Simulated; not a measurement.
# CsTiCl3: a trial structure relaxed, part 3 of 4

Aim: relax CsTiCl3 from this start, tetragonal perovskite type (P4mm, No. 99), and see where it ends.

DFT PBEsol, scalar-relativistic, plane waves, PAW.

### Step 4. Relaxing cell and atoms (candidate A)

Input file input.yaml:

```yaml
crystal:
  lattice:
    - [4.9994127638, 0.0, 0.0]
    - [0.0, 4.9994127638, 0.0]
    - [0.0, 0.0, 4.9994127638]
  atoms:
    - { symbol: Cs, position: [0.0, 0.0, 0.0] }
    - { symbol: Ti, position: [0.5, 0.5, 0.5], spin: 1.57 }
    - { symbol: Cl, position: [0.5, 0.5, 0.0] }
    - { symbol: Cl, position: [0.0, 0.5, 0.5] }
    - { symbol: Cl, position: [0.5, 0.0, 0.5] }
basis:
  ecutwfc: 420
kpoints:
  mp_grid: { grid: [8, 8, 8] }
hamiltonian:
  xc: pbesol
scf:
  occupations: { method: gaussian, width: 0.1 }
output:
  forces: true
  stress: true
  eigenvalues: true
  populations: true
magnetization:
  spin_polarized: true
relax:
  adjacent_minimum: "off"
  f_tol: 0.01
  max_steps: 80
  cell: { stress_tol: 0.05 }
```

The run is started by

```sh
$ dft run input.yaml --threads 1 --pin off --max-ram 2560MiB --backend cpu --events-out ev --progress --plain --runs-dir out
```

The program printed:

```text
Warning: RAYON_NUM_THREADS=1 ignored (pool sized by the plan → 1); use --threads N
Engine: dft, aarch64-unknown-linux-gnu
Pseudopotentials: kind: paw
Pseudopotential: Cs, paw, valence charge 9, recommended cutoff 420 eV (normal), Cs.paw
Pseudopotential: Ti, paw, valence charge 12, recommended cutoff 420 eV (normal), Ti.paw
Pseudopotential: Cl, paw, valence charge 7, recommended cutoff 420 eV (normal), Cl.paw
Functional definition: PBEsol
  exchange = pbesol_x
  correlation = pbesol_c
Crystal: 5 atoms, lattice volume = 124.956 Å³
Basis set: ecut = 420 eV, 2469 PW (Γ), exchange–correlation on 72×72×72 points (8 copies of the dense FFT grid, shifted against one another)
Bands: 27, of which v1, the nominal top of the filled ones, is band 21 counted from 1 (20 counted from 0)
Symmetry: 48 space group operations
Space group: Pm-3m (ITA 221), of the structure as read, at distance tolerance 5.0e-5 Å
Magnetic group: BNS 221.92 (UNI 1594), of the structure as read, at distance tolerance 5.0e-5 Å
k-points: 35 of 512
Non-local potential: Cs, projectors of the file, l = 0: 3, l = 1: 2, l = 2: 2, l = 3: 2
Non-local potential: Ti, projectors of the file, l = 0: 3, l = 1: 2, l = 2: 3, l = 3: 1
Non-local potential: Cl, projectors of the file, l = 0: 2, l = 1: 2, l = 2: 2
PAW form: soft (Blöchl's): semilocal exchange-correlation on the pseudo side does not see the compensation charge
PAW frozen core: Cs, regenerated for the run's functional, and the local potential with it (the file was generated under x = pbe(κ = 0.804, μ = 0.2195149727645171), c = pbe(β = 0.06672455060314922))
PAW frozen core: Ti, regenerated for the run's functional, and the local potential with it (the file was generated under x = pbe(κ = 0.804, μ = 0.2195149727645171), c = pbe(β = 0.06672455060314922))
PAW frozen core: Cl, regenerated for the run's functional, and the local potential with it (the file was generated under x = pbe(κ = 0.804, μ = 0.2195149727645171), c = pbe(β = 0.06672455060314922))
PAW one-centre angular grid: Cs, 194 points (default); XC on 64 Gauss nodes
PAW one-centre angular grid: Ti, 590 points (default); XC on 64 Gauss nodes
PAW one-centre angular grid: Cl, 110 points (default); XC on 64 Gauss nodes
Initial density: superposition of atomic densities (chi_scale 0.1, normalization cell, long waves kept (reshape's long-wave potential 0.00 eV rms))
Starting moments: Σ|m| = 1.57 μB on 1 of 5 sites
Initial wavefunctions: pseudopotential atomic-orbital guess
Functional: x = pbesol(κ = 0.804, μ = 0.12345679012345678), c = pbesol(β = 0.046)
SCF iter   1: F=—  HF=-11251.389898 eV  |F-HF|=—  |Δ(HF+E_count)|=         —  Δρ=3.96e-2 (↑3.96e-2 ↓2.40e-2)  dr2=7.21e0  dr2_m=1.77e-1  M=1.885 μB ∫|m|=1.909 μB  β_m=0.30  ethr=3.10e-3  ⟨swp⟩=6.9  Hψ=9344  notcnv=0
Mixer restart at iter 1: flushing history
preconditioner: auto → Kerker (q_TF=auto, 2.275 Å⁻¹)  [metal: Δε(μ)=0.014 eV  Ē_g=9.408 eV  σ=0.100 eV  W_gap=0.08  n_scr=26 (ndim 8)  ℏωp=18.8 eV  f_vac=0.000  D(μ)=6.07/eV (n_scr^D=56)]
spin=Collinear: Kerker preconditioning applied to the charge; magnetization (m = ρ↑ − ρ↓) channel mixes plain (no charge-response kernel on spin).
SCF iter   2: F=—  HF=-11251.002675 eV  |F-HF|=—  |Δ(HF+E_count)|=   3.87e-1  Δρ=2.41e-2 (↑2.41e-2 ↓1.46e-2)  dr2=2.94e0  dr2_m=8.37e-2  M=1.960 μB ∫|m|=1.984 μB  β_m=0.52  ethr=3.10e-3  ⟨swp⟩=3.0  Hψ=4419  notcnv=0  defer=62
SCF iter   3: F=—  HF=-11250.444299 eV  |F-HF|=—  |Δ(HF+E_count)|=   5.58e-1  Δρ=5.56e-3 (↑5.56e-3 ↓4.64e-3)  dr2=2.52e-1  dr2_m=4.23e-3  M=2.000 μB ∫|m|=2.030 μB  β_m=0.73  ethr=3.10e-3  ⟨swp⟩=3.3  Hψ=4386  notcnv=0  defer=65
SCF iter   4: F=—  HF=-11250.357945 eV  |F-HF|=—  |Δ(HF+E_count)|=         —  Δρ=2.16e-3 (↑2.16e-3 ↓2.11e-3)  dr2=4.76e-2  dr2_m=8.07e-5  M=2.000 μB ∫|m|=2.038 μB  β_m=0.73  ethr=5.99e-4  ⟨swp⟩=2.6  Hψ=3899  notcnv=0  defer=78
Mixer restart at iter 4: flushing history
SCF iter   5: F=—  HF=-11250.353661 eV  |F-HF|=—  |Δ(HF+E_count)|=   4.28e-3  Δρ=1.16e-3 (↑1.16e-3 ↓1.14e-3)  dr2=1.82e-2  dr2_m=1.35e-4  M=2.000 μB ∫|m|=2.039 μB  β_m=0.87  ethr=1.13e-4  ⟨swp⟩=2.3  Hψ=2537  notcnv=0  defer=78
SCF iter   6: F=—  HF=-11250.349932 eV  |F-HF|=—  |Δ(HF+E_count)|=   3.73e-3  Δρ=7.04e-4 (↑7.04e-4 ↓4.99e-4)  dr2=4.13e-3  dr2_m=5.04e-5  M=2.000 μB ∫|m|=2.040 μB  β_m=0.87  ethr=4.32e-5  ⟨swp⟩=2.0  Hψ=3137  notcnv=0  defer=78
SCF iter   7: F=—  HF=-11250.348716 eV  |F-HF|=—  |Δ(HF+E_count)|=   1.22e-3  Δρ=1.61e-4 (↑1.45e-4 ↓1.61e-4)  dr2=2.05e-4  dr2_m=9.41e-7  M=2.000 μB ∫|m|=2.041 μB  β_m=0.94  ethr=9.84e-6  ⟨swp⟩=2.3  Hψ=3350  notcnv=0  defer=76
SCF iter   8: F=—  HF=-11250.348686 eV  |F-HF|=—  |Δ(HF+E_count)|=   2.96e-5  Δρ=8.36e-5 (↑8.36e-5 ↓4.82e-5)  dr2=3.86e-5  dr2_m=9.80e-7  M=2.000 μB ∫|m|=2.041 μB  β_m=0.97  ethr=4.89e-7  ⟨swp⟩=2.1  Hψ=3251  notcnv=0  defer=76
SCF iter   9: F=—  HF=-11250.348735 eV  |F-HF|=—  |Δ(HF+E_count)|=   4.92e-5  Δρ=2.38e-5 (↑2.38e-5 ↓2.00e-5)  dr2=4.81e-6  dr2_m=1.27e-7  M=2.000 μB ∫|m|=2.041 μB  β_m=0.98  ethr=9.20e-8  ⟨swp⟩=2.8  Hψ=3449  notcnv=0  defer=76
SCF iter  10: F=—  HF=-11250.348737 eV  |F-HF|=—  |Δ(HF+E_count)|=   2.19e-6  Δρ=1.12e-5 (↑1.12e-5 ↓6.14e-6)  dr2=4.23e-7  dr2_m=1.36e-8  M=2.000 μB ∫|m|=2.041 μB  β_m=0.99  ethr=1.14e-8  ⟨swp⟩=2.2  Hψ=2948  notcnv=0  defer=76
SCF iter  11: F=—  HF=-11250.348738 eV  |F-HF|=—  |Δ(HF+E_count)|=   3.72e-7  Δρ=2.64e-6 (↑2.64e-6 ↓2.12e-6)  dr2=3.27e-8  dr2_m=5.02e-10  M=2.000 μB ∫|m|=2.041 μB  β_m=1.00  ethr=1.01e-9  ⟨swp⟩=2.0  Hψ=3336  notcnv=0  defer=76
iter 12 did not close the SCF: its close was put off until two iterations running show no level that it waits for move by more than its bar (scf_convergence_deferred on its scf_iter line)
SCF iter  12: F=-11250.348738 eV  HF=-11250.348738 eV  |F-HF|=7.71e-10  |Δ(HF+E_count)|=   7.42e-8  Δρ=3.64e-7 (↑3.64e-7 ↓2.97e-7)  dr2=5.24e-10  dr2_m=1.32e-11  M=2.000 μB ∫|m|=2.041 μB  β_m=1.00  ethr=7.79e-11  ⟨swp⟩=6.7  Hψ=8366  notcnv=0
iter 13 did not close the SCF: its close was put off until two iterations running show no level that it waits for move by more than its bar (scf_convergence_deferred on its scf_iter line)
SCF iter  13: F=-11250.348738 eV  HF=-11250.348738 eV  |F-HF|=1.27e-11  |Δ(HF+E_count)|=  9.02e-10  Δρ=7.95e-8 (↑7.95e-8 ↓6.59e-8)  dr2=3.35e-11  dr2_m=2.61e-13  M=2.000 μB ∫|m|=2.041 μB  β_m=1.00  ethr=1.25e-12  ⟨swp⟩=1.0  Hψ=5101  notcnv=0
SCF iter  14: F=-11250.348738 eV  HF=-11250.348738 eV  |F-HF|=5.46e-12  |Δ(HF+E_count)|=  2.73e-11  Δρ=1.31e-8 (↑1.29e-8 ↓1.31e-8)  dr2=7.65e-13  dr2_m=1.64e-14  M=2.000 μB ∫|m|=2.041 μB  ethr=1.00e-12  ⟨swp⟩=1.0  Hψ=4060  notcnv=0
SCF 1 converged in 14 iterations: F = -11250.348738 eV  dr2 = 7.65e-13
relax step   1: F+E_penalty+E_count = -11250.34873783 eV  Δ(F+E_penalty+E_count) = +0.000e0 eV  max|allowed force component| = 3.326e-29 eV/Å  Δτ_max = 0.0000 Å  P = +0.066 GPa  Ω = 124.956 Å³  (14 SCF iters, dr2 threshold 1.00e-7 eV, accepted)
Crystal: 5 atoms, lattice volume = 125.103 Å³
Initial density: handed on by an earlier stage of this run
Starting moments: Σ|m| = 1.57 μB on 1 of 5 sites; this step starts from the density that it was given
Initial wavefunctions: those handed on with the density
iter 1 solved again at ethr=1.51e-8 eV; its pass at ethr=3.10e-3 eV (dr2=6.36e-6 eV) is discarded
SCF iter   1: F=—  HF=-11250.348768 eV  |F-HF|=—  |Δ(HF+E_count)|=         —  Δρ=2.69e-5 (↑2.29e-5 ↓2.69e-5)  dr2=3.89e-6  dr2_m=2.71e-7  M=2.000 μB ∫|m|=2.041 μB  β_m=0.65  ethr=1.51e-8  ⟨swp⟩=2.0  Hψ=9377  notcnv=0
preconditioner: auto → Kerker (q_TF=auto, 2.148 Å⁻¹)  [metal: Δε(μ)=0.002 eV  Ē_g=10.192 eV  σ=0.100 eV  W_gap=0.01  n_scr=18 (ndim 8)  ℏωp=18.8 eV  f_vac=0.013  D(μ)=4.11/eV (n_scr^D=26)]
spin=Collinear: Kerker preconditioning applied to the charge; magnetization (m = ρ↑ − ρ↓) channel mixes plain (no charge-response kernel on spin).
SCF iter   2: F=—  HF=-11250.348772 eV  |F-HF|=—  |Δ(HF+E_count)|=   4.70e-6  Δρ=1.59e-5 (↑1.37e-5 ↓1.59e-5)  dr2=1.66e-6  dr2_m=9.37e-8  M=2.000 μB ∫|m|=2.041 μB  β_m=0.65  ethr=9.25e-9  ⟨swp⟩=2.2  Hψ=2581  notcnv=0
SCF iter   3: F=—  HF=-11250.348773 eV  |F-HF|=—  |Δ(HF+E_count)|=   4.05e-7  Δρ=6.01e-6 (↑6.01e-6 ↓4.87e-6)  dr2=1.64e-7  dr2_m=7.48e-9  M=2.000 μB ∫|m|=2.041 μB  β_m=0.82  ethr=3.95e-9  ⟨swp⟩=2.1  Hψ=3057  notcnv=0
SCF iter   4: F=—  HF=-11250.348773 eV  |F-HF|=—  |Δ(HF+E_count)|=   1.56e-7  Δρ=2.67e-6 (↑2.67e-6 ↓1.86e-6)  dr2=3.43e-8  dr2_m=4.33e-10  M=2.000 μB ∫|m|=2.041 μB  β_m=0.91  ethr=3.91e-10  ⟨swp⟩=2.3  Hψ=3103  notcnv=0
SCF iter   5: F=—  HF=-11250.348773 eV  |F-HF|=—  |Δ(HF+E_count)|=   7.26e-8  Δρ=9.07e-7 (↑9.07e-7 ↓5.72e-7)  dr2=3.35e-9  dr2_m=1.69e-10  M=2.000 μB ∫|m|=2.041 μB  β_m=0.96  ethr=8.16e-11  ⟨swp⟩=2.1  Hψ=3354  notcnv=0
SCF iter   6: F=-11250.348773 eV  HF=-11250.348773 eV  |F-HF|=2.76e-9  |Δ(HF+E_count)|=   2.00e-9  Δρ=7.15e-7 (↑7.15e-7 ↓5.01e-7)  dr2=3.49e-9  dr2_m=2.10e-11  M=2.000 μB ∫|m|=2.041 μB  ethr=7.97e-12  ⟨swp⟩=2.0  Hψ=5959  notcnv=0
SCF 2 converged in 6 iterations: F = -11250.348773 eV  dr2 = 3.49e-9
relax step   2: F+E_penalty+E_count = -11250.34877307 eV  Δ(F+E_penalty+E_count) = -3.524e-5 eV  max|allowed force component| = 7.336e-30 eV/Å  Δτ_max = 0.0000 Å  P = +0.018 GPa  Ω = 125.103 Å³  energy of the carried Pulay correction = -3.677e-6 eV  (6 SCF iters, dr2 threshold 1.10e-8 eV, accepted)
Initial wavefunctions: pseudopotential atomic-orbital guess (no wavefunctions were taken with the density)
iter 1 solved again at ethr=1.10e-8 eV; its pass at ethr=3.10e-3 eV (dr2=4.63e-6 eV) is discarded
SCF iter   1: F=—  HF=-11250.348778 eV  |F-HF|=—  |Δ(HF+E_count)|=         —  Δρ=6.04e-7 (↑6.04e-7 ↓5.31e-7)  dr2=1.93e-9  dr2_m=3.96e-11  M=2.000 μB ∫|m|=2.041 μB  β_m=0.65  ethr=1.10e-8  ⟨swp⟩=3.5  Hψ=14994  notcnv=0
preconditioner: auto → Kerker (q_TF=auto, 2.148 Å⁻¹)  [metal: Δε(μ)=0.002 eV  Ē_g=10.193 eV  σ=0.100 eV  W_gap=0.01  n_scr=18 (ndim 8)  ℏωp=18.8 eV  f_vac=0.013  D(μ)=4.11/eV (n_scr^D=26)]
spin=Collinear: Kerker preconditioning applied to the charge; magnetization (m = ρ↑ − ρ↓) channel mixes plain (no charge-response kernel on spin).
SCF iter   2: F=—  HF=-11250.348778 eV  |F-HF|=—  |Δ(HF+E_count)|=   2.12e-7  Δρ=2.51e-7 (↑2.35e-7 ↓2.51e-7)  dr2=5.65e-10  dr2_m=1.97e-11  M=2.000 μB ∫|m|=2.041 μB  β_m=0.59  ethr=4.58e-12  ⟨swp⟩=2.8  Hψ=3675  notcnv=0
SCF iter   3: F=—  HF=-11250.348778 eV  |F-HF|=—  |Δ(HF+E_count)|=  3.46e-11  Δρ=1.43e-7 (↑1.43e-7 ↓1.20e-7)  dr2=2.23e-10  dr2_m=5.56e-12  M=2.000 μB ∫|m|=2.041 μB  β_m=0.80  ethr=1.35e-12  ⟨swp⟩=1.8  Hψ=2175  notcnv=0
SCF iter   4: F=-11250.348778 eV  HF=-11250.348778 eV  |F-HF|=1.64e-11  |Δ(HF+E_count)|=  3.09e-11  Δρ=6.98e-8 (↑6.98e-8 ↓6.01e-8)  dr2=3.92e-11  dr2_m=1.21e-13  M=2.000 μB ∫|m|=2.041 μB  ethr=1.00e-12  ⟨swp⟩=4.0  Hψ=7794  notcnv=0
SCF 3 converged in 4 iterations: F = -11250.348778 eV  dr2 = 3.92e-11
relax step   3: F+E_penalty+E_count = -11250.34877781 eV  Δ(F+E_penalty+E_count) = -4.744e-6 eV  max|allowed force component| = 8.020e-30 eV/Å  Δτ_max = 0.0000 Å  P = +0.018 GPa  Ω = 125.103 Å³  stress off target by 1.83e-2 GPa  SCF on the basis re-selected at this cell (its energy is not comparable with the rows above)  (4 SCF iters)
basis re-selected at this cell: Δ(F+E_penalty+E_count) = -4.744e-6 eV, ΔP = -0.000 GPa vs the last step (what re-selecting the basis moved, of the pressure what is left beyond the Pulay correction that the steps carried, after the strain that the cell walked since its last selection, with what the two solves' SCF thresholds leave and, on support functions, any second-order correction that the steps lacked; it is no measure of the basis error at this ecutwfc). This SCF's stress stands 1.83e-2 GPa from its target on what of the cell is left free (relax.cell.stress_tol is 5.00e-2 GPa) and its largest allowed force component is 8.02e-30 eV/Å (relax.f_tol is 1.00e-2 eV/Å): within both
SCF converged after 4 iterations
Magnetization: 2.0000 μB (22.0000 up, 20.0000 down)
Absolute magnetization: 2.0395 μB (∫|ρ↑−ρ↓|, with the PAW one-centre terms)
Spin contamination: 0.0067 ħ² per cell (⟨S²⟩ above its minimum at these occupations)
Per-site moments (μB) at R_I (Å): [(0.004049306401546553, 1.4588085967918367), (1.4396059296783885, 1.0315334512447398), (0.012654312610090044, 1.0315334512447398), (0.01265431261008987, 1.0315334512447398), (0.012654312610090148, 1.0315334512447398)]
Free energy (F): -11250.348778 eV
Harris-Foulkes:  -11250.348778 eV  (|F-HF|=1.64e-11)
Internal energy: -11250.328220 eV  (E = F + TS)
E sigma→0 (E₀):  -11250.338499 eV
Entropy (-TS):   -0.020558 eV (-4.112 meV/atom)
Fermi energy:    7.993962 eV
--- Per-component energies (eV) ---
  E_band       = -280.032144
  E_kinetic    = 900.450859
  E_local      = -2206.380303  (includes V_loc(G=0)·N_el)
  E_nonlocal   = 131.816951
  E_hartree    = 847.214159
  E_xc         = -588.243699
  E_vxc        = -613.141538  (∫ρ·V_xc dr)
  E_paw        = -7933.788815  (= ΣΔE_a)
  E_vpaw       = -187.206780  (= ΣTr[D̂ρ^β])
  E_aug_tail   = 0.000384  (compensation charges beyond the density's cutoff)
  E_ewald      = -2401.916596
  E_core_change = 0.518841  (= ΣΔE_core)
  E_smearing   = -0.020558  (= −TS)
  E_closure    = -0.000000  (closes the sum)
  Σ components = -11250.348778   (vs F -11250.348778, Δ=0.00e0)
--- Forces (eV/Å), atoms counted from 1 ---
  atom   1  Cs     0.00000000    -0.00000000     0.00000000
  atom   2  Ti    -0.00000000    -0.00000000     0.00000000
  atom   3  Cl    -0.00000000     0.00000000    -0.00000000
  atom   4  Cl    -0.00000000    -0.00000000     0.00000000
  atom   5  Cl     0.00000000     0.00000000     0.00000000
  max |Σ_I F_I| component: 1.25e-29 eV/Å
--- Stress (GPa, compression-positive) ---
        0.018341      -0.000000      -0.000000
       -0.000000       0.018341       0.000000
        0.000000       0.000000       0.018341
  P = ⅓ Tr σ = 0.0183 GPa (0.183 kbar)
--- Band table (eV; the first three rows and the last of 70) ---
  k-point 0 ↑: bands = ["-49.9334", "-26.3674", "-26.3674", "-26.3674", "-14.3919", "-9.4360", "-8.7623", "-8.7623", "-1.3980", "-1.3980", "-1.3980", "1.7705", "1.7705", "1.7705", "3.2981", "3.2981", "3.2981", "3.8603", "3.8603", "3.8603", "6.9296", "6.9296", "6.9296", "8.3043", "8.3043", "9.9937", "10.3383"]
  k-point 1 ↑: bands = ["-49.9334", "-26.3681", "-26.3673", "-26.3673", "-14.3889", "-9.4163", "-8.7751", "-8.7609", "-1.3809", "-1.3809", "-1.3695", "1.6854", "1.7689", "1.7689", "3.2337", "3.2337", "3.2541", "3.6359", "3.7981", "3.7981", "6.9393", "7.0874", "7.0874", "8.3056", "8.4911", "10.2751", "10.5099"]
  k-point 2 ↑: bands = ["-49.9334", "-26.3697", "-26.3673", "-26.3673", "-14.3816", "-9.3671", "-8.8070", "-8.7576", "-1.3383", "-1.3383", "-1.2993", "1.4941", "1.7598", "1.7598", "3.0911", "3.0911", "3.1521", "3.1651", "3.6641", "3.6641", "6.9631", "7.4534", "7.4534", "8.3086", "8.7878", "10.9587", "11.0200"]
  k-point 34 ↓: bands = ["-48.4481", "-24.8866", "-24.8866", "-24.8866", "-14.3451", "-8.8220", "-8.8220", "-8.8220", "-1.6580", "-1.6580", "-1.6580", "0.2699", "2.0949", "2.0949", "2.5205", "2.5205", "2.5205", "4.1073", "4.1073", "4.1073", "10.1511", "10.1511", "10.1511", "11.1011", "11.1011", "11.1011", "11.7167"]
--- Relaxed structure (2 steps of the walk, 2 accepted, 1 SCFs on fresh bases) ---
  F+E_penalty+E_count = -11250.34877781 eV   max|allowed force component| = 8.020e-30 eV/Å   (the final SCF, on the basis selected at the relaxed cell)
  cell:  # Å, volume = 125.1031 Å³
    - [5.001374309065405, 4.012354050806741e-35, 0.0]
    - [-8.024708101613482e-36, 5.001374309065405, 0.0]
    - [0.0, 0.0, 5.001374309065405]
  atoms:
    - { symbol: Cs, position: [-1.5048095047755897e-37, 1.1881725048123925e-37, 2.2572142571633847e-38] }
    - { symbol: Ti, position: [0.5, 0.5, 0.5] }
    - { symbol: Cl, position: [0.5, 0.5, 6.897043563554786e-39] }
    - { symbol: Cl, position: [1.00320633651706e-37, 0.5, 0.5] }
    - { symbol: Cl, position: [0.5, -3.636622969874303e-38, 0.5] }
--- Löwdin populations: 5 sites ---
  site symbol       q [e]    m [muB]
     0     Cs      8.2465     0.0052
     1     Ti     11.2556     1.9263
     2     Cl      7.4316    -0.0003
     3     Cl      7.4316    -0.0003
     4     Cl      7.4316    -0.0003
  spilling = 0.004835 (of n_electrons = 42.000000)
```

It took 44 s on 1 thread of Arm Neoverse V2, shared host; peak memory 0.53 GiB.

Relaxation path:

```
step  E - E(step 1) (eV/cell)  largest force component (eV/Å)  pressure (GPa)  volume (Å³)
   1                   0.0000                          0.0000            0.07       124.96
   2                   0.0000                          0.0000            0.02       125.10
   3                   0.0000                          0.0000            0.02       125.10
```

Step 1 is the start. Step 3 repeats the geometry before it on a plane-wave basis chosen anew for that cell, so its energy need not be comparable with the rows above.

|  | before | after | change |
| --- | --- | --- | --- |
| a (Å) | 4.999 | 5.001 | 0.0 % |
| b (Å) | 4.999 | 5.001 | 0.0 % |
| c (Å) | 4.999 | 5.001 | 0.0 % |
| volume (Å³/atom) | 24.99 | 25.02 | +0.1 % |
| shortest distance (Å) | 2.500 | 2.501 | 0.0 % |
| space group (0.01 Å) | Pm-3m | Pm-3m | same |

Forces and stress were held to the start's 48 operations: a distortion of lower symmetry was not tested.

By site:

```tsv
atom	moment in the atom's sphere (μB)	Löwdin electrons
Cs1	0.00	8.25
Ti2	1.44	11.26
Cl3	0.01	7.43
Cl4	0.01	7.43
Cl5	0.01	7.43
```

The Löwdin counts miss 0.20 of the 42 electrons, which the atomic orbitals do not span, so they are no charges.

(Continued in part 4 of 4.)
